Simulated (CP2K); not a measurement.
# GFN0-xTB run of SiNH2Br (SMILES N[Si]Br)

Aim: the energy difference between two shapes of SiNH2Br at GFN0-xTB, from 2 runs. 

Program for the calculation: CP2K 2026.2.

5 further runs of the same task are left out: 1 that didn't finish, 4 set aside as unsound or not needed.

## Step 1: The molecule

SiNH2Br has 5 atoms, charge 0, and is taken as a singlet. As SMILES, `N[Si]Br`. Geometry: relaxed at GFN2-xTB. This is one conformer, not always the lowest.

Bond lengths: N1–Si2 1.705 Å, Si2–Br3 2.297 Å, N1–H4 1.011 Å, N1–H5 1.006 Å. Angles: N1–Si2–Br3 97.0°, Si2–N1–H4 125.4°, Si2–N1–H5 122.6°, H4–N1–H5 112.0°.

## Step 2: Energy and gradient at GFN0-xTB

The input, qs.inp:

```
&force_eval
    method Quickstep
    &dft
        &qs
            method XTB
            eps_default 1.0E-10
            &xtb
                gfn_type 0
                check_atomic_charges F
            &end xtb
        &end qs
        ! cluster boundary conditions
        &poisson
            periodic NONE
            poisson_solver ANALYTIC
        &end poisson
        &scf
            scf_guess ATOMIC
            eps_scf 1.0E-07
            max_scf 150
            added_mos 4
            &diagonalization
                algorithm STANDARD
            &end diagonalization
            &mixing
                method DIRECT_P_MIXING
                alpha 0.4
            &end mixing
        &end scf
        ! extra output
        &print
            &moments
                periodic F
                reference COM
                max_moment 1
            &end moments
            &mo ON
                energies T
                occupation_numbers T
                ndigits 6
                &each
                    qs_scf 0
                &end each
                add_last NUMERIC
            &end mo
            &hirshfeld OFF
            &end hirshfeld
        &end print
    &end dft
    &subsys
        &cell
            abc 11.3 10.1 9.9
            periodic NONE
        &end cell
        &coord
            SCALED T
            N    0.43053451   0.53334554   0.44743990
            Si   0.45235487   0.39758911   0.54669242
            Br   0.64759735   0.43775545   0.59672172
            H    0.49238496   0.60241089   0.42541061
            H    0.35240265   0.55340396   0.40327828
        &end coord
    &end subsys
    &print
        &forces ON
        &end forces
    &end print
&end force_eval
&global
    project_name qs
    run_type ENERGY_FORCE
    print_level MEDIUM
&end global
```

The run is started by

```sh
$ OMP_NUM_THREADS=1 cp2k.psmp qs.inp > qs.out
```

Log:

```text
CP2K| version string:                                       CP2K version 2026.2
[...]
 GLOBAL| Method name                                                        CP2K
[...]
 GLOBAL| Run type                                                   ENERGY_FORCE
[...]
                             - Atoms:                                          5
[...]
                             - Spherical basis functions:                     26
[...]
 Number of electrons:                                                         18
[...]
 TB_DIPOLE| Moment [Debye]         -3.35673982      -1.65977918      -0.07285544
 TB_DIPOLE| Derivative [a.u.]       0.00000000       0.00000000       0.00000000
[...]
 ENERGY| Total FORCE_EVAL ( QS ) energy [hartree]             -9.426307916528271
 FORCES| Atomic forces [hartree/bohr]
 FORCES|   Atom     x               y               z               |f|
 FORCES|      1  1.45002504E-04  7.80730807E-04 -4.46357504E-04   9.10934323E-04
 FORCES|      2  2.72471462E-03  1.07476203E-03  2.33669215E-04   2.93833022E-03
 FORCES|      3 -1.47527393E-03 -1.01112481E-03  1.51276912E-04   1.79490704E-03
 FORCES|      4  2.21107922E-03 -1.90420683E-05  7.69175751E-04   2.34112478E-03
 FORCES|      5 -3.60552241E-03 -8.25325951E-04 -7.07764373E-04   3.76588439E-03
 FORCES| Sum     1.02782366E-16  1.55040911E-17 -3.38271078E-17
 FORCES| Total atomic force                                       1.09310863E-16
[...]
```

Run time: 1.4 s. Hardware: 1 thread of AMD EPYC 7R43 (Zen 3), shared host; peak memory 0.18 GiB.

## Step 3: The distorted shape

The input, calc.inp:

```
&GLOBAL
  PROJECT calc
  RUN_TYPE ENERGY_FORCE
  PRINT_LEVEL MEDIUM
&END GLOBAL

&FORCE_EVAL
  METHOD Quickstep
  &DFT
    CHARGE 0
    MULTIPLICITY 1
    &QS
      METHOD XTB
      EPS_DEFAULT 1.0E-10
      &XTB
        GFN_TYPE 0
        CHECK_ATOMIC_CHARGES F
      &END XTB
    &END QS
    &POISSON
      PERIODIC NONE
      POISSON_SOLVER ANALYTIC
    &END POISSON
    &SCF
      SCF_GUESS ATOMIC
      EPS_SCF 1.0E-07
      MAX_SCF 150
      ADDED_MOS 4
      &DIAGONALIZATION
        ALGORITHM STANDARD
      &END DIAGONALIZATION
      &MIXING
        METHOD DIRECT_P_MIXING
        ALPHA 0.4
      &END MIXING
    &END SCF
    &PRINT
      &MOMENTS
        PERIODIC F
        REFERENCE COM
        MAX_MOMENT 1
      &END MOMENTS
      &MO ON
        ENERGIES T
        OCCUPATION_NUMBERS T
        NDIGITS 6
        &EACH
          QS_SCF 0
        &END EACH
        ADD_LAST NUMERIC
      &END MO
      &HIRSHFELD OFF
      &END HIRSHFELD
    &END PRINT
  &END DFT
  &SUBSYS
    &CELL
      ABC [angstrom] 11.3 10.1 9.9
      PERIODIC NONE
    &END CELL
    &COORD
      SCALED T
      N    0.43373681   0.53511946   0.44391409
      Si   0.45040549   0.39621619   0.54560439
      Br   0.64612372   0.43537035   0.59522722
      H    0.49639080   0.60378381   0.41929944
      H    0.35387628   0.55400371   0.40477278
    &END COORD
  &END SUBSYS
  &PRINT
    &FORCES ON
    &END FORCES
  &END PRINT
&END FORCE_EVAL
```

The run is started by

```sh
$ OMP_NUM_THREADS=1 cp2k.psmp calc.inp > calc.out
```

Log:

```text
CP2K| version string:                                       CP2K version 2026.2
[...]
 GLOBAL| Method name                                                        CP2K
[...]
 GLOBAL| Run type                                                   ENERGY_FORCE
[...]
                             - Atoms:                                          5
[...]
                             - Spherical basis functions:                     26
[...]
 Number of electrons:                                                         18
[...]
 TB_DIPOLE| Moment [Debye]         -3.44449012      -1.92051100       0.12843133
 TB_DIPOLE| Derivative [a.u.]       0.00000000       0.00000000       0.00000000
[...]
 ENERGY| Total FORCE_EVAL ( QS ) energy [hartree]             -9.425662484907683
 FORCES| Atomic forces [hartree/bohr]
 FORCES|   Atom     x               y               z               |f|
 FORCES|      1  7.62577065E-03 -4.56094435E-03  5.38586834E-03   1.03904845E-02
 FORCES|      2  3.54318330E-03  8.92724383E-03 -4.69482552E-03   1.06907070E-02
 FORCES|      3 -7.31183985E-04 -1.62723413E-03  6.89659413E-04   1.91262935E-03
 FORCES|      4 -3.99803894E-03 -5.26764429E-03  2.43697421E-03   7.04778228E-03
 FORCES|      5 -6.43973103E-03  2.52857893E-03 -3.81767645E-03   7.90180363E-03
 FORCES| Sum     3.46944695E-17 -3.94649591E-17 -7.02563008E-17
 FORCES| Total atomic force                                       8.77333290E-17
[...]
```

Run time: 1.3 s. Hardware: 1 thread of AMD EPYC 7R43 (Zen 3), shared host; peak memory 0.18 GiB.

## Step 4: What came out

Level: GFN0-xTB.

| quantity | value |
| --- | --- |
| first shape: total energy | -9.42631 Eh |
| first shape: dipole moment (from atomic charges alone) | 3.75 D |
| first shape: HOMO energy | -10.02 eV |
| first shape: LUMO energy | -8.21 eV |
| first shape: HOMO–LUMO gap | 1.81 eV |
| first shape: dispersion energy | -2.90 kJ/mol |
| first shape: largest force on an atom | 0.194 eV/Å |
| distorted shape: total energy | -9.42566 Eh |
| distorted shape: dipole moment (from atomic charges alone) | 3.95 D |
| distorted shape: HOMO energy | -10.05 eV |
| distorted shape: LUMO energy | -8.24 eV |
| distorted shape: HOMO–LUMO gap | 1.82 eV |
| distorted shape: dispersion energy | -2.89 kJ/mol |
| distorted shape: largest force on an atom | 0.550 eV/Å |
| energy change with the atoms displaced | 0.018 eV |

In words: With the atoms displaced the energy rises by 0.02 eV (0.4 kcal/mol). The first shape isn't relaxed at this level, so the change isn't measured from a minimum. The dipole (first shape) comes from point charges on the atoms alone, without atomic dipoles, so it is partial. The dipole (distorted shape) comes from point charges on the atoms alone, without atomic dipoles, so it is partial.
